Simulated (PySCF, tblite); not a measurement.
# C₅H₆FGa: geometry, infrared bands and NMR shifts

What infrared bands and NMR shifts should C₅H₆FGa (`C#[C][Ga]([F])[CH2]C=C`) show?

Programs: tblite 0.8.0 and PySCF 2.14.0, with density-fitted response routines of our own. Each step states its level of theory. These are calculated values for one molecule in the gas phase, unless marked as measured. Atoms are numbered from 0 throughout.

### Step 1. Starting geometry

13 atoms, charge 0, multiplicity 1; geometry from: force field or distance geometry start.

Bonds of the start (Å): C0–C1 1.22, C1–Ga2 2.16, Ga2–F3 1.63, Ga2–C4 2.02, C4–C5 1.52, C5–C6 1.32, C0–H7 1.07, C4–H8 1.09, C4–H9 1.11, C5–H10 1.08, C6–H11 1.08, C6–H12 1.10.

### Step 2. Geometry optimisation with GFN2-xTB

What the job is given:

```
{"job": {"kind": "relax", "xc": "GFN2-xTB", "basis": "xTB"}, "charge": 0, "multiplicity": 1}
C      3.731400     0.415000     1.163000
C      2.699900    -0.040900     0.691200
Ga     0.868600    -0.850300    -0.113900
F      0.996000    -2.123300    -1.121000
C     -0.710600     0.163300     0.638700
C     -1.270200     0.604600    -0.702900
C     -2.500900     0.199300    -0.976900
H      4.616800     0.827900     1.591700
H     -0.203800     0.990300     1.135000
H     -1.482000    -0.338700     1.261800
H     -0.691700     1.212000    -1.383900
H     -2.963900     0.476300    -1.915300
H     -3.094000    -0.413700    -0.285100
```

The run is started by

```bash
OMP_NUM_THREADS=1 python probes_run.py task.json out
```

The driver reads the jobs from task.json and runs them one after another.

What it wrote:

```text
step      E/eV     max force
  0    -533.49770    3.206
  1    -533.70974    2.200
  2    -533.78848    4.032
  3    -533.91086    0.786
  4    -533.93812    0.587
  5    -533.96587    0.670
  6    -533.98180    0.445
  7    -533.99156    0.440
  8    -534.00146    0.416
  9    -534.01620    0.495
 10    -534.02421    0.325
 11    -534.02979    0.229
 12    -534.03383    0.208
 13    -534.03874    0.245
 14    -534.04352    0.207
 15    -534.04737    0.194
 16    -534.05064    0.159
 17    -534.05362    0.196
 18    -534.05584    0.149
 19    -534.05738    0.095
 20    -534.05872    0.138
 21    -534.06017    0.153
 22    -534.06157    0.117
 23    -534.06275    0.095
 24    -534.06387    0.101
 25    -534.06525    0.158
 26    -534.06702    0.178
 27    -534.06909    0.140
 28    -534.07117    0.140
 29    -534.07319    0.129
 30    -534.07532    0.167
 31    -534.07719    0.133
 32    -534.07826    0.085
 33    -534.07899    0.060
 34    -534.07965    0.069
 35    -534.08035    0.097
 36    -534.08127    0.122
 37    -534.08239    0.136
 38    -534.08377    0.112
 39    -534.08552    0.106
 40    -534.08763    0.110
 41    -534.08981    0.130
 42    -534.09190    0.140
 43    -534.09364    0.128
 44    -534.09450    0.221
 45    -534.09580    0.075
 46    -534.09646    0.089
 47    -534.09711    0.133
 48    -534.09781    0.107
 49    -534.09843    0.087
 50    -534.09920    0.070
 51    -534.10019    0.090
 52    -534.10144    0.104
 53    -534.10224    0.096
 54    -534.10283    0.235
 55    -534.10330    0.135
 56    -534.10371    0.059
 57    -534.10426    0.074
 58    -534.10489    0.114
 59    -534.10540    0.094
 60    -534.10569    0.051
 61    -534.10600    0.065
 62    -534.10670    0.117
 63    -534.10797    0.156
 64    -534.10959    0.150
 65    -534.11069    0.093
 66    -534.11125    0.076
 67    -534.11157    0.083
 68    -534.11194    0.080
 69    -534.11253    0.072
 70    -534.11323    0.062
 71    -534.11379    0.048
 72    -534.11415    0.059
 73    -534.11445    0.110
 74    -534.11480    0.078
 75    -534.11541    0.058
 76    -534.11590    0.070
 77    -534.11634    0.064
 78    -534.11670    0.060
 79    -534.11709    0.055
 80    -534.11753    0.057
 81    -534.11793    0.059
 82    -534.11822    0.034
 83    -534.11842    0.034
 84    -534.11863    0.041
 85    -534.11897    0.071
 86    -534.11957    0.104
 87    -534.12030    0.146
 88    -534.12086    0.100
 89    -534.12110    0.074
 90    -534.12123    0.040
 91    -534.12141    0.043
 92    -534.12160    0.028
 93    -534.12170    0.019
 94    -534.12173    0.024
 95    -534.12176    0.013
 96    -534.12179    0.022
 97    -534.12184    0.025
 98    -534.12190    0.019
 99    -534.12193    0.015
100    -534.12196    0.014
101    -534.12199    0.018
102    -534.12206    0.037
103    -534.12221    0.061
104    -534.12250    0.085
105    -534.12288    0.085
106    -534.12320    0.048
107    -534.12340    0.036
108    -534.12351    0.038
109    -534.12372    0.041
110    -534.12411    0.052
111    -534.12477    0.086
112    -534.12559    0.089
113    -534.12631    0.089
114    -534.12696    0.107
115    -534.12748    0.070
116    -534.12812    0.072
117    -534.12861    0.179
118    -534.12944    0.083
119    -534.13035    0.071
120    -534.13114    0.098
121    -534.13142    0.052
122    -534.13167    0.062
123    -534.13187    0.065
124    -534.13207    0.031
125    -534.13214    0.037
126    -534.13220    0.017
127    -534.13223    0.015
128    -534.13225    0.009
```

Along the way: (not every step is listed)

| step | energy from step 0 (eV) | largest force (eV/Å) |
| --- | --- | --- |
| 0 | 0.0000 | 3.2056 |
| 1 | -0.2120 | 2.1995 |
| 2 | -0.2908 | 4.0324 |
| 3 | -0.4132 | 0.7861 |
| 4 | -0.4404 | 0.5871 |
| 5 | -0.4682 | 0.6699 |
| 6 | -0.4841 | 0.4448 |
| 7 | -0.4939 | 0.4397 |
| 8 | -0.5038 | 0.4162 |
| 19 | -0.5597 | 0.0951 |
| 30 | -0.5776 | 0.1673 |
| 41 | -0.5921 | 0.1301 |
| 52 | -0.6037 | 0.1044 |
| 63 | -0.6103 | 0.1563 |
| 74 | -0.6171 | 0.0779 |
| 85 | -0.6213 | 0.0706 |
| 96 | -0.6241 | 0.0221 |
| 107 | -0.6257 | 0.0361 |
| 118 | -0.6317 | 0.0832 |
| 123 | -0.6342 | 0.0654 |
| 124 | -0.6344 | 0.0314 |
| 125 | -0.6344 | 0.0369 |
| 126 | -0.6345 | 0.0168 |
| 127 | -0.6345 | 0.0149 |
| 128 | -0.6345 | 0.0088 |

Distances of close pairs at the start and the end, largest changes first:

| bond | before (Å) | after (Å) | change (Å) |
| --- | --- | --- | --- |
| C1–Ga2 | 2.158 | 1.979 | -0.179 |
| Ga2–F3 | 1.628 | 1.756 | +0.127 |
| Ga2–C4 | 2.022 | 2.076 | +0.054 |
| C4–C5 | 1.519 | 1.479 | -0.040 |
| C6–H12 | 1.098 | 1.079 | -0.019 |
| C4–H9 | 1.111 | 1.093 | -0.019 |
| C0–C1 | 1.222 | 1.206 | -0.016 |
| C0–H7 | 1.067 | 1.055 | -0.012 |

The end geometry stands in the next job.

### Step 3. Vibrational analysis with GFN2-xTB

What the job is given:

```
{"job": {"kind": "ir", "xc": "GFN2-xTB", "basis": "xTB"}, "charge": 0, "multiplicity": 1}
C      3.933065    -0.154036     1.352345
C      2.850564    -0.180328     0.821267
Ga     1.073977    -0.228727    -0.049636
F      1.106282    -1.133966    -1.553395
C     -0.733281     0.624435     0.512849
C     -1.609698     0.675881    -0.677821
C     -2.532278    -0.234247    -0.959776
H      4.881849    -0.133577     1.813937
H     -0.506627     1.613470     0.917039
H     -1.153516    -0.002145     1.303073
H     -1.449436     1.510762    -1.351714
H     -3.152666    -0.159028    -1.835765
H     -2.712624    -1.076599    -0.310129
```

What it wrote:

```text
mode    cm-1     km/mol
  1      26.0      0.02
  2      46.3      0.23
  3      69.9      1.29
  4      87.1      2.92
  5     109.4      5.18
  6     171.3     17.72
  7     199.3     14.70
  8     208.7     31.92
  9     368.6      8.94
 10     411.8     27.03
 11     457.8     69.89
 12     468.8     75.73
 13     652.8      6.82
 14     672.5     27.59
 15     674.6     19.06
 16     689.6     52.32
 17     879.7     17.37
 18     941.0      3.74
 19     995.6     10.19
 20    1009.2     15.25
 21    1065.9     10.08
 22    1160.0      8.27
 23    1285.0      2.18
 24    1392.3      0.25
 25    1425.0      2.78
 26    1673.9      8.09
 27    2145.2     14.33
 28    2936.5     15.00
 29    2936.6     16.52
 30    3025.1     30.45
 31    3088.2     21.77
 32    3132.1     29.10
 33    3317.8      0.13
```

The strongest bands and the atoms that carry them (share of the mass-weighted mode):

| cm⁻¹ | km/mol | atoms |
| --- | --- | --- |
| 209 | 31.9 | C1 73 % |
| 412 | 27.0 | C5 16 %, H9 13 %, C6 13 %, H12 10 % |
| 458 | 69.9 | F3 28 %, Ga2 28 %, C0 13 %, C1 12 % |
| 469 | 75.7 | F3 39 %, Ga2 25 %, C4 17 % |
| 672 | 27.6 | H7 79 %, C0 16 % |
| 690 | 52.3 | H8 33 %, H9 25 %, C4 22 % |
| 3025 | 30.4 | H10 92 % |
| 3132 | 29.1 | H11 80 %, H12 10 % |

### Step 4. NMR shieldings: PBE0/pcSseg-1

Same as in step 3 but for these lines:

```diff
@@ -1,2 +1,2 @@
-{"job": {"kind": "ir", "xc": "GFN2-xTB", "basis": "xTB"}, "charge": 0, "multiplicity": 1}
+{"job": {"kind": "nmr", "xc": "PBE0", "basis": "pcSseg-1"}, "charge": 0, "multiplicity": 1}
 C      3.933065    -0.154036     1.352345
```

Level: GIAO PBE0/pcSseg-1 NMR shielding, non-relativistic, gas phase.

What it wrote:

```text
coarse grid: 53448 points
cycle   1  E = -2217.7800255201  dE =  4.412e-02  |g| = 1.239e+00  |ddm| = 3.564e+00
cycle   2  E = -2217.4527148901  dE =  3.273e-01  |g| = 1.919e+00  |ddm| = 2.025e+00
cycle   3  E = -2217.9542659586  dE = -5.016e-01  |g| = 3.220e-01  |ddm| = 1.336e+00
cycle   4  E = -2217.9705977728  dE = -1.633e-02  |g| = 8.973e-02  |ddm| = 2.366e-01
cycle   5  E = -2217.9713746430  dE = -7.769e-04  |g| = 4.636e-02  |ddm| = 7.159e-02
cycle   6  E = -2217.9718885634  dE = -5.139e-04  |g| = 9.657e-03  |ddm| = 3.365e-02
cycle   7  E = -2217.9719084420  dE = -1.988e-05  |g| = 3.059e-03  |ddm| = 8.886e-03
cycle   8  E = -2217.9719105103  dE = -2.068e-06  |g| = 9.028e-04  |ddm| = 2.854e-03
final grid: 113168 points
cycle   9  E = -2217.9718634516  dE =  3.011e-07  |g| = 1.546e-03  |ddm| = 2.328e-03
cycle  10  E = -2217.9718622431  dE =  1.208e-06  |g| = 2.673e-03  |ddm| = 3.265e-03
cycle  11  E = -2217.9718640405  dE = -1.797e-06  |g| = 1.480e-04  |ddm| = 2.042e-03
cycle  12  E = -2217.9718640441  dE = -3.655e-09  |g| = 2.831e-05  |ddm| = 1.064e-04
cycle  13  E = -2217.9718640443  dE = -1.610e-10  |g| = 1.452e-05  |ddm| = 2.992e-05
converged SCF energy = -2217.9718640443

GIAO shielding tensors (ppm)
atom      isotropic    diamagn.    paramagn.     s11        s22        s33       span
  0 C       86.874     259.546    -172.671     -1.781      1.445    260.959    262.740
  1 C       93.720     264.154    -170.434     -3.890     -3.083    288.133    292.023
  2 Ga    1463.217    2638.301   -1175.084   1322.208   1353.490   1713.954    391.746
  3 F      289.460     477.050    -187.591    102.834    329.664    435.881    333.048
  4 C      153.757     253.111     -99.353    130.411    151.262    179.599     49.188
  5 C       45.963     255.589    -209.626    -76.579     50.966    163.501    240.080
  6 C       64.476     252.910    -188.434    -51.008     86.625    157.810    208.818
  7 H       29.954      32.492      -2.538     24.569     24.648     40.645     16.076
  8 H       29.290      30.414      -1.124     25.250     28.249     34.371      9.121
  9 H       29.141      31.452      -2.311     25.622     28.233     33.569      7.947
 10 H       25.458      30.304      -4.847     23.090     24.931     28.352      5.262
 11 H       26.368      28.252      -1.884     23.074     25.590     30.441      7.367
 12 H       26.242      31.116      -4.874     22.240     25.788     30.698      8.458
```

It took 34 s on 1 thread of Arm Neoverse V1, shared host; peak memory 0.95 GiB.

Shifts follow as δ = σ(reference) − σ, with reference shieldings (ppm) from runs at the same level and on the same kind of geometry: 1H TMS 31.72, 13C TMS 186.9, 19F CFCl3 170.9. The references are single molecules in the gas phase, so shifts against H2O, NH3, PH3, H3PO4 or CFCl3 are not on the usual liquid scales and can be off by tens of ppm. Atoms listed in one row are averaged.

| atoms | environment | σ (ppm) | δ (ppm) |
| --- | --- | --- | --- |
| C5 | alkene CH | 46.0 | 141.0 |
| C6 | terminal =CH2 carbon | 64.5 | 122.4 |
| C0 | terminal alkyne carbon | 86.9 | 100.1 |
| C1 | alkyne carbon | 93.7 | 93.2 |
| C4 | allylic sp3 CH2 bonded to Ga | 153.8 | 33.2 |
| H10 | hydrogen on an alkene CH | 25.46 | 6.26 |
| H12 | hydrogen on a terminal =CH2 carbon | 26.24 | 5.48 |
| H11 | hydrogen on a terminal =CH2 carbon | 26.37 | 5.35 |
| H8, H9 | hydrogen on an allylic sp3 CH2 bonded to Ga | 29.22 | 2.50 |
| H7 | hydrogen on a terminal alkyne carbon | 29.95 | 1.76 |
| Ga2 | Ga bonded to 2 C, F | 1463 | – |
| F3 | fluorine bonded to Ga | 289.5 | -118.5 |

Charges from the same density, by scheme (e):

| atoms | Mulliken | IAO | Hirshfeld | ESP fit |
| --- | --- | --- | --- | --- |
| C0 | -0.21 | -0.18 | -0.09 | -0.16 |
| C1 | -0.25 | -0.32 | -0.21 | -0.52 |
| Ga2 | 1.13 | 1.03 | 0.60 | 1.14 |
| F3 | -0.50 | -0.53 | -0.31 | -0.46 |
| C4 | -0.52 | -0.52 | -0.16 | -0.82 |
| C5 | -0.23 | -0.12 | -0.05 | 0.30 |
| C6 | -0.14 | -0.33 | -0.11 | -0.70 |

Mayer bond orders: C0–C1 2.64, C1–Ga2 0.76, Ga2–F3 0.85, Ga2–C4 0.86, C4–C5 1.04, C5–C6 1.96.

The fields below are evaluated on a grid from the run's orbitals.

Frontier orbitals at PBE0/pcSseg-1, with the share of their density that lies nearest to each atom:

| orbital | energy (eV) | lies on |
| --- | --- | --- |
| HOMO | -7.09 | C6 34 %; C5 23 %; C4 11 % |
| LUMO | -1.57 | Ga2 49 %; C0, C1 about 12 % each; F3 9 % |

ELF in a plane through or near 8 of the atoms.

Values, 10 rows by 14 columns:
```
0.00 0.00 0.00 0.00 0.00 0.00 0.00 0.00 0.00 0.00 0.00 0.00 0.00 0.00
0.00 0.00 0.00 0.00 0.00 0.00 0.06 0.01 0.00 0.00 0.00 0.00 0.00 0.00
0.00 0.00 0.00 0.00 0.00 0.10 0.82 0.51 0.00 0.01 0.00 0.00 0.00 0.00
0.00 0.00 0.03 0.41 0.41 0.06 0.75 0.45 0.17 0.36 0.90 0.02 0.00 0.00
0.00 0.00 0.73 0.67 0.66 0.49 0.69 0.13 0.66 0.51 1.00 0.28 0.00 0.00
0.00 0.08 1.00 0.18 0.52 0.75 0.23 0.80 0.63 0.84 0.53 0.02 0.00 0.00
0.00 0.00 0.32 0.46 0.51 0.11 0.20 0.40 0.51 0.61 0.37 0.00 0.00 0.00
0.00 0.00 0.00 0.02 0.02 0.00 0.09 0.82 0.09 0.01 0.00 0.00 0.00 0.00
0.00 0.00 0.00 0.00 0.00 0.00 0.00 0.02 0.00 0.00 0.00 0.00 0.00 0.00
0.00 0.00 0.00 0.00 0.00 0.00 0.00 0.00 0.00 0.00 0.00 0.00 0.00 0.00
```
The map spans 15.6 Å across and 9.5 Å up, centred on the molecule. Atoms in the plane (x, y in Å): C0 (-4.2, 0.0), C1 (-3.0, 0.2), Ga2 (-1.0, 0.5), F3 (-0.6, 2.2), C4 (0.5, -0.9), C6 (2.7, 0.3), H7 (-5.2, -0.1), H11 (3.6, 0.8).

On the surface of density 0.002 e/bohr³ the electrostatic potential runs from -1.65 V near F3 to 2.79 V near Ga2.

### Step 5. What came out

| quantity | value |
| --- | --- |
| strongest single infrared mode (GFN2-xTB) | 469 cm⁻¹, 76 km/mol |
| zero-point energy (GFN2-xTB) | 53.9 kcal/mol |
| 13C shifts against TMS (PBE0/pcSseg-1) | 141.0, 122.4, 100.1, 93.2, 33.2 ppm |
| 1H shifts against TMS (PBE0/pcSseg-1, means over atoms taken as alike) | 6.26, 5.48, 5.35, 2.50, 1.76 ppm |
| 19F shifts against CFCl3 (PBE0/pcSseg-1) | -118.5 ppm |
| shieldings of Ga (PBE0/pcSseg-1) | Ga2 1463.2 ppm |
| surface potential, least and greatest | -1.65 V and 2.79 V |

In words: Relaxing lowered the energy by 0.635 eV in 128 steps; the close pair that moved most is C1–Ga2, from 2.158 to 1.979 Å. No mode is imaginary among the 33: a minimum at this level. The strongest single mode, at 469 cm⁻¹, is carried by F3, Ga2, C4. GFN2-xTB is a fitted tight-binding method: band positions and strengths are rough. Its intensities can rank the bands wrongly. The most deshielded carbon is C5 (alkene CH), at 141.0 ppm: the olefinic region. H10 (hydrogen on an alkene CH) lies farthest downfield among hydrogen, at 6.26 ppm; a vinylic proton, deshielded by the sp2 carbon and the C=C anisotropy. At PBE0/pcSseg-1: The widest tensor belongs to Ga2: span 392 ppm, with a paramagnetic part of -1175 ppm. By nearest atom (PBE0/pcSseg-1), the HOMO sits on C6 34 %; C5 23 % and the LUMO on Ga2 49 %; C0, C1 about 12 % each. Spin-orbit coupling is left out, which matters for shieldings and couplings at and beside the heavy atoms.
